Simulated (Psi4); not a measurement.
# GeSiH4O (SMILES [SiH3][O][GeH]), step by step, part 3 of 3

Psi4 1.11. Earlier steps stand in the parts before.

## 6. The doublet anion: a geometry optimisation at UPBE0/def2-TZVPD (density fitting) (run 5)

geh4osi.py

```python
import psi4

psi4.set_memory(1600000000)
psi4.set_num_threads(1)
psi4.core.set_output_file('psi4.out', False)

mol = psi4.geometry("""
-1 2
Si    -1.40366778     1.23052540    -0.56131102
O      1.00752827    -0.26275508     0.70606593
Ge     2.38468319    -3.31899591     0.25403588
H     -2.66447226    -0.37381428    -2.50226384
H     -0.49529344     3.59375075    -1.77266137
H     -3.25704313     1.86800750     1.44768517
H      4.53783525    -2.86691862     2.33979275
units au
symmetry c1
""")

psi4.set_options({
    'reference': 'uks',
    'geom_maxiter': 50,
})

E = psi4.optimize("pbe0/def2-TZVPD")
print(f'total energy {E:.8f} hartree = {E * 27.211386:.5f} eV')
print(mol.to_string(dtype='xyz', units='Angstrom'))
```

Started as:

```
$ python geh4osi.py
```

psi4.out:

```text
gradient() will perform analytic gradient computation.

   => Loading Basis Set <=

    Name: DEF2-TZVPD
    Role: ORBITAL
    Keyword: BASIS

         ---------------------------------------------------------
                                   SCF
                              UKS Reference
                        1 Threads,   1525 MiB Core
         ---------------------------------------------------------

  ==> Geometry <==

    Molecular point group: c1
    Full point group: C1

    Geometry (in Bohr), charge = -1, multiplicity = 2:

       Center              X                  Y                   Z               Mass
    ------------   -----------------  -----------------  -----------------  -----------------
         SI          -2.644026822919     2.976543829554    -0.675128157284    27.976926534650
         O           -0.232830772919     1.483263349554     0.592248792716    15.994914619570
         GE           1.144324147081    -1.572977480446     0.140218742716    73.921177761000
         H           -3.904831302919     1.372204149554    -2.616080977284     1.007825032230
         H           -1.735652482919     5.339769179554    -1.886478507284     1.007825032230
         H           -4.497402172919     3.614025929554     1.333868032716     1.007825032230
         H            3.297476207081    -1.120900190446     2.225975612716     1.007825032230

  Running in c1 symmetry.

  Rotational constants: A =      1.23133  B =      0.07059  C =      0.06837 [cm^-1]
  Rotational constants: A =  36914.38988  B =   2116.28960  C =   2049.59565 [MHz]
  Nuclear repulsion =  234.855840838804511

  Charge       = -1
  Multiplicity = 2
  Electrons    = 59
  Nalpha       = 30
  Nbeta        = 29

  ==> Algorithm <==

  SCF Algorithm Type is DF.
  DIIS enabled.
  MOM disabled.
  Fractional occupation disabled.
  Guess Type is SAD.
  Energy threshold   = 1.00e-08
  Density threshold  = 1.00e-08
  Integral threshold = 1.00e-12

  ==> Primary Basis <==

  Basis Set: DEF2-TZVPD
    Blend: DEF2-TZVPD
    Number of shells: 67
    Number of basis functions: 173
    Number of Cartesian functions: 193
    Spherical Harmonics?: true
    Max angular momentum: 3

  ==> DFT Potential <==

   => LibXC <=

    Version 7.1.2

   => Composite Functional: PBE0 <=

    PBE0 Hyb-GGA Exchange-Correlation Functional

    Deriv               =              1
    GGA                 =           TRUE
    Meta                =          FALSE

    Exchange Hybrid     =           TRUE
    MP2 Hybrid          =          FALSE

   => Exchange Functionals <=

    0.7500   Perdew, Burke & Ernzerhof

   => Exact (HF) Exchange <=

    0.2500               HF

   => Correlation Functionals <=

    1.0000   Perdew, Burke & Ernzerhof

   => LibXC Density Thresholds  <==

    XC_HYB_GGA_XC_PBEH:  1.00E-15

   => Molecular Quadrature <=

    Radial Scheme          =       TREUTLER
    Pruning Scheme         =           NONE
    Nuclear Scheme         =       TREUTLER

    Blocking Scheme        =         OCTREE
    BS radius alpha        =              1
    Pruning alpha          =              1
    Radial Points          =             75
    Spherical Points       =            302
    Total Points           =         152809
    Total Blocks           =           1185
    Max Points             =            256
    Max Functions          =            167
    Weights Tolerance      =       1.00E-15

   => Loading Basis Set <=

    Name: (DEF2-TZVPD AUX)
    Role: JKFIT
    Keyword: DF_BASIS_SCF

  ==> Integral Setup <==

  DFHelper Memory: AOs need 0.128 GiB; user supplied 0.513 GiB.
  SCF_SUBTYPE=INCORE selected. In-core MEM_DF algorithm will be used.
  Using in-core AOs.

  ==> MemDFJK: Density-Fitted J/K Matrices <==

    J tasked:                   Yes
    K tasked:                   Yes
    wK tasked:                   No
    Memory [MiB]:               525
    Algorithm:                 Core
    Schwarz Cutoff:           1E-12
    Mask sparsity (%):       2.4725
    Fitting Condition:        1E-10

   => Auxiliary Basis Set <=

  Basis Set: (DEF2-TZVPD AUX)
    Blend: DEF2-UNIVERSAL-JKFIT
    Number of shells: 147
    Number of basis functions: 543
    Number of Cartesian functions: 699
    Spherical Harmonics?: true
    Max angular momentum: 5

  Cached 100.0% of DFT collocation blocks in 0.605 [GiB].

  Minimum eigenvalue in the overlap matrix is 2.0286789836E-04.
  Reciprocal condition number of the overlap matrix is 2.4236635731E-05.
    Using symmetric orthogonalization.

  ==> Pre-Iterations <==

  SCF Guess: Superposition of Atomic Densities via on-the-fly atomic UHF (no occupation information).

   -------------------------
    Irrep   Nso     Nmo
   -------------------------
     A        173     173
   -------------------------
    Total     173     173
   -------------------------

  ==> Iterations <==

                           Total Energy        Delta E     RMS |[F,P]|

[... 3 lines left out ...]
   @DF-UKS iter   3: -2443.04588551626148   -7.18937e+01   1.24376e-02 ADIIS/DIIS
[... 6 lines left out ...]
   @DF-UKS iter  10: -2443.75028412891015   -1.36755e-07   8.62450e-07 DIIS
[... 14 lines left out ...]
   @S^2 Expected:                7.500000000E-01
[... 51 lines left out ...]
    One-Electron Energy =               -3882.9085404115553501
[... 29 lines left out ...]
 Dipole Y            :        -11.6128533           12.4075401            0.7946868
[... 224 lines left out ...]
    Weights Tolerance      =       1.00E-15
[... 63 lines left out ...]
   @DF-UKS iter   5: -2443.75694628317888   -3.29823e-07   1.72537e-06 DIIS
[... 14 lines left out ...]
   @Spin Contamination Metric:   5.573639748E-03
[... 16 lines left out ...]
    Nuclear Repulsion Energy =            230.7523466720684553
[... 29 lines left out ...]
 Dipole X            :          8.8172299           -9.3259944           -0.5087645
[... 107 lines left out ...]
	  Convergence Criteria     1.00e-06 *    3.00e-04 *             o    1.20e-03 *             o
[... 118 lines left out ...]
   @DF-UKS iter   4: -2443.75812041588415   -1.00019e-06   4.57950e-06 DIIS
[... 6 lines left out ...]
  Energy and wave function converged.
[... 21 lines left out ...]
  @DF-UKS Final Energy: -2443.75812067855395
[... 9 lines left out ...]
    Total Energy =                      -2443.7581206785539507
[... 129 lines left out ...]
	   Step    Total Energy     Delta E     Max Force     RMS Force      Max Disp      RMS Disp
[... 119 lines left out ...]
   @DF-UKS iter   3: -2443.75818817221125   -2.03899e-05   5.98258e-06 DIIS
[... 6 lines left out ...]
  Energy and wave function converged.
[... 21 lines left out ...]
  @DF-UKS Final Energy: -2443.75818869544719
[... 9 lines left out ...]
    Total Energy =                      -2443.7581886954476431
[... 129 lines left out ...]
	   Step    Total Energy     Delta E     Max Force     RMS Force      Max Disp      RMS Disp
[... 113 lines left out ...]
   @DF-UKS iter   3: -2443.75820860852673   -6.78583e-06   3.06063e-06 DIIS
[... 14 lines left out ...]
   @Spin Contamination Metric:   5.483821625E-03
[... 16 lines left out ...]
    Nuclear Repulsion Energy =            228.4534781580229321
[... 29 lines left out ...]
 Dipole X            :          9.0873256           -9.4277770           -0.3404514
[... 107 lines left out ...]
	  Convergence Criteria     1.00e-06 *    3.00e-04 *             o    1.20e-03 *             o
[... 101 lines left out ...]
   @DF-UKS iter   4: -2443.75822167263368   -1.27331e-07   6.67785e-07 DIIS
[... 14 lines left out ...]
   @S^2 Expected:                7.500000000E-01
[... 16 lines left out ...]
    One-Electron Energy =               -3870.0098751256459764
[... 29 lines left out ...]
 Dipole Y            :        -12.6716486           12.9085893            0.2369406
[... 182 lines left out ...]
    Weights Tolerance      =       1.00E-15
[... 37 lines left out ...]
   @DF-UKS iter   5: -2443.75823502815319   -3.90914e-08   3.44558e-07 DIIS
[... 14 lines left out ...]
   @S^2 Observed:                7.554819264E-01
[... 16 lines left out ...]
    Two-Electron Energy =                1280.9388950460488559
[... 29 lines left out ...]
 Dipole Z            :          0.9624711           -1.1279622           -0.1654911
[... 212 lines left out ...]
                           Total Energy        Delta E     RMS |[F,P]|
[... 7 lines left out ...]
   @DF-UKS iter   6: -2443.75823851163477   -4.48836e-10   7.89717e-08 DIIS
[... 14 lines left out ...]
   @S   Expected:                5.000000000E-01
[... 16 lines left out ...]
    DFT Exchange-Correlation Energy =     -82.9047083463834156
[... 73 lines left out ...]
    Weights Tolerance      =       1.00E-15
[... 169 lines left out ...]
   @DF-UKS iter   0: -2443.75828048371886   -2.44376e+03   1.95357e-05
[... 6 lines left out ...]
  Energy and wave function converged.
[... 56 lines left out ...]
  @DF-UKS Final Energy: -2443.75823854317559
[... 9 lines left out ...]
    Total Energy =                      -2443.7582385431755938
[... 10 lines left out ...]
Computation Completed

Properties will be evaluated at   0.000000,   0.000000,   0.000000 [a0]

Properties computed using the SCF density matrix

 Multipole Moments:

 ------------------------------------------------------------------------------------
     Multipole            Electronic (a.u.)      Nuclear  (a.u.)        Total (a.u.)
 ------------------------------------------------------------------------------------

 L = 1.  Multiply by 2.5417464519 to convert [e a0] to [Debye]
 Dipole X            :          8.9478289           -9.2849902           -0.3371613
 Dipole Y            :        -12.5759852           12.8088570            0.2328719
 Dipole Z            :          0.9436588           -1.1084731           -0.1648142
 Magnitude           :                                                    0.4416682

 ------------------------------------------------------------------------------------

	total time  =         20 seconds =       0.33 minutes

         ------------------------------------------------------------
                                   SCF GRAD
         ------------------------------------------------------------

  ==> Geometry <==

    Molecular point group: c1
    Full point group: C1

    Geometry (in Bohr), charge = -1, multiplicity = 2:

       Center              X                  Y                   Z               Mass
    ------------   -----------------  -----------------  -----------------  -----------------
         SI          -2.624635540969     3.011135902288    -0.639358615996    27.976926534650
         O           -0.258674533212     1.686332857971     0.677176946100    15.994914619570
         GE           1.147239027899    -1.632850847791     0.110672111812    73.921177761000
         H           -3.939359293888     1.441948881712    -2.606769654386     1.007825032230
         H           -1.934550260809     5.441097790913    -1.945662104680     1.007825032230
         H           -4.647291582535     3.744100571855     1.220496085552     1.007825032230
         H            3.338855887525    -1.213628562417     2.215560091826     1.007825032230

  Nuclear repulsion =  229.047971030878472

   => Molecular Quadrature <=

    Radial Scheme          =       TREUTLER
    Pruning Scheme         =           NONE
    Nuclear Scheme         =       TREUTLER

    Blocking Scheme        =         OCTREE
    BS radius alpha        =              1
    Pruning alpha          =              1
    Radial Points          =             75
    Spherical Points       =            302
    Total Points           =         152829
    Total Blocks           =           1191
    Max Points             =            256
    Max Functions          =            167
    Weights Tolerance      =       1.00E-15

  -Total Gradient:
     Atom            X                  Y                   Z
    ------   -----------------  -----------------  -----------------
       1       -0.000016950773     0.000005132893    -0.000014550659
       2       -0.000025519665     0.000013520148    -0.000008809449
       3       -0.000010969382    -0.000027141650    -0.000025851546
       4       -0.000009936976    -0.000008222593    -0.000011940570
       5       -0.000003150562    -0.000007131274    -0.000012010664
       6       -0.000007188005    -0.000009271355    -0.000005954717
       7       -0.000005589288    -0.000005611503    -0.000007677525

	total time  =          9 seconds =       0.15 minutes

    			-----------------------------------------

    			 OPTKING 3.0: for geometry optimizations

    			        with contributions from

    			-----------------------------------------

	                            ===> Fragment 1 <==

	 Z (Atomic Numbers)          Masses                          Geom
	      14.000000            27.976927         -2.62463554  3.01113590 -0.63935862
	       8.000000            15.994915         -0.25867453  1.68633286  0.67717695
	      32.000000            73.921178          1.14723903 -1.63285085  0.11067211
	       1.000000             1.007825         -3.93935929  1.44194888 -2.60676965
	       1.000000             1.007825         -1.93455026  5.44109779 -1.94566210
	       1.000000             1.007825         -4.64729158  3.74410057  1.22049609
	       1.000000             1.007825          3.33885589 -1.21362856  2.21556009

	 - Coordinate -           - BOHR/RAD -       - ANG/DEG -
	 R(1,2)           =         3.014323           1.595111
	 R(1,4)           =         2.839287           1.502486
	 R(1,5)           =         2.843829           1.504889
[... 14 lines of this table left out ...]
	 D(3,2,1,6)       =         2.108451         120.805321

	        --- Internal Coordinate Step in ANG or DEG, aJ/ANG or AJ/DEG ---
	-------------------------------------------------------------------------------
	           Coordinate      Previous         Force          Change          New
	           ----------      --------        ------          ------        ------
	               R(1,2)       1.59511        0.00005        0.00000       1.59512
	               R(1,4)       1.50249       -0.00001       -0.00001       1.50248
	               R(1,5)       1.50489       -0.00000        0.00000       1.50489
[... 14 lines of this table left out ...]
	           D(3,2,1,6)     120.80532        0.00000       -0.00371     120.80161
	-------------------------------------------------------------------------------

	                                 ==> Convergence Check <==

	Measures of convergence in internal coordinates in au.

	Criteria marked as inactive (o), active & met (*), and active & unmet ( ).

	----------------------------------------------------------------------------------------------
	   Step    Total Energy     Delta E     Max Force     RMS Force      Max Disp      RMS Disp
	----------------------------------------------------------------------------------------------
	  Convergence Criteria     1.00e-06 *    3.00e-04 *             o    1.20e-03 *             o
	----------------------------------------------------------------------------------------------
	     9   -2443.75823854   -3.15e-08 *    2.02e-05 *    7.55e-06 o    1.71e-04 *    7.37e-05 o  ~
	----------------------------------------------------------------------------------------------

Next Geometry in Ang
	Fragment 1 (Ang)

	   Si  -1.3888590601   1.5933936267  -0.3383316768
	    O  -0.1368160749   0.8923398044   0.3583074946
	   Ge   0.6070882420  -0.8640434746   0.0586153635
	    H  -2.0846374983   0.7630839327  -1.3794483238
	    H  -1.0238094553   2.8793217720  -1.0295777026
	    H  -2.4592258663   1.9813031127   0.6458206587
	    H   1.7668370537  -0.6422532564   1.1724314278

    Final optimized geometry and variables:
    Molecular point group: c1
    Full point group: C1

    Geometry (in Bohr), charge = -1, multiplicity = 2:

    SI          -2.624635540969     3.011135902288    -0.639358615996
    O           -0.258674533212     1.686332857971     0.677176946100
    GE           1.147239027899    -1.632850847791     0.110672111812
    H           -3.939359293888     1.441948881712    -2.606769654386
    H           -1.934550260809     5.441097790913    -1.945662104680
    H           -4.647291582535     3.744100571855     1.220496085552
    H            3.338855887525    -1.213628562417     2.215560091826

[set-up sections that repeat, and orbital energies of the middle runs, are left out above]
```

On the terminal:

```text
Some dependencies such as QCElemental have not yet finished migration to pydantic v2. If issues are encountered please downgrade pydantic or upgrade QCElemental as appropriate
	Previous geometry is closer to target in internal coordinates, so using that one.

	Best geometry has RMS(Delta(q)) = 1.72e-04

	Energy ratio indicates iffy step.
	Intrafrag trust radius decreased to   0.25.
Optimizer: Optimization complete!
total energy -2443.75823854 hartree = -66498.04872 eV
7
-1 2 GeH4OSi
Si                   -1.388897314595     1.593424497721    -0.338334009031
O                    -0.136884667957     0.892368918042     0.358346607467
Ge                    0.607092748755    -0.864067457074     0.058565159427
H                    -2.084619162967     0.763046487153    -1.379443094567
H                    -1.023719910916     2.879304951978    -1.029600045461
H                    -2.459240796816     1.981292697082     0.645858714186
H                     1.766846445390    -0.642224577449     1.172423909465
```

Run time: 4.8 min. Hardware: 1 thread of Intel Xeon Platinum 8259CL at 2.50GHz (Skylake/Cascade Lake), shared host; peak memory 1.1 GiB.

The path in brief:

```csv
step,energy from the first frame kept (eV),largest force (eV/Å)
0,0.0000,3.3551
1,-0.1813,1.1397
2,-0.2132,0.1960
3,-0.2151,0.0948
4,-0.2156,0.0530
5,-0.2160,0.0356
6,-0.2164,0.0186
7,-0.2164,0.0132
8,-0.2164,0.0020
```

After the run. Bond lengths: Si1–O2 1.595 Å, O2–Ge3 1.931 Å, Si1–H4 1.502 Å, Si1–H5 1.505 Å, Si1–H6 1.505 Å, Ge3–H7 1.623 Å. Angles: Si1–O2–Ge3 129.4°, O2–Si1–H4 115.0°, O2–Si1–H5 112.7°, O2–Si1–H6 112.7°, O2–Ge3–H7 92.5°, H4–Si1–H5 105.4°, H4–Si1–H6 105.4°, H5–Si1–H6 104.6°.

## 7. What came out

What follows sums up all 3 parts.

```
                                                               quantity           value
                        run 1, PBE0/def2-TZVPD: total energy at the end  -2443.72311 Eh
                                  run 1, PBE0/def2-TZVPD: dipole moment          0.77 D
                                    run 1, PBE0/def2-TZVPD: HOMO energy        -6.84 eV
                                    run 1, PBE0/def2-TZVPD: LUMO energy        -2.55 eV
                                  run 1, PBE0/def2-TZVPD: HOMO–LUMO gap         4.29 eV
                                    doublet cation, run 2: total energy  -2443.39046 Eh
              doublet cation, run 2: HOMO energy (highest over α and β)       -13.61 eV
               doublet cation, run 2: LUMO energy (lowest over α and β)       -11.22 eV
                                            doublet cation, run 2: ⟨S²⟩           0.759
                         doublet cation, run 3: total energy at the end  -2443.40576 Eh
              doublet cation, run 3: HOMO energy (highest over α and β)       -13.61 eV
               doublet cation, run 3: LUMO energy (lowest over α and β)       -10.28 eV
                                            doublet cation, run 3: ⟨S²⟩           0.758
                                     doublet anion, run 4: total energy  -2443.75028 Eh
               doublet anion, run 4: HOMO energy (highest over α and β)         1.10 eV
                doublet anion, run 4: LUMO energy (lowest over α and β)         3.37 eV
                                             doublet anion, run 4: ⟨S²⟩           0.756
                          doublet anion, run 5: total energy at the end  -2443.75824 Eh
               doublet anion, run 5: HOMO energy (highest over α and β)         0.70 eV
                doublet anion, run 5: LUMO energy (lowest over α and β)         3.54 eV
                                             doublet anion, run 5: ⟨S²⟩           0.755
 adiabatic electron affinity (to the doublet anion, no zero-point term)        0.956 eV
adiabatic ionisation energy (to the doublet cation, no zero-point term)        8.635 eV
```

**Reading.** The adiabatic electron affinity (to the doublet anion, no zero-point term) is 0.96 eV (92.2 kJ/mol). The adiabatic ionisation energy (to the doublet cation, no zero-point term) is 8.64 eV (833 kJ/mol). The optimisation (run 1, PBE0/def2-TZVPD) took 2 steps and changed the energy by -0.000 eV. The optimisation (doublet cation, run 3) took 9 steps and changed the energy by -0.416 eV. The HOMO (doublet anion, run 4) lies at positive energy, 1.10 eV; only total energies tell whether the electron is bound. The optimisation (doublet anion, run 5) took 9 steps and changed the energy by -0.216 eV.
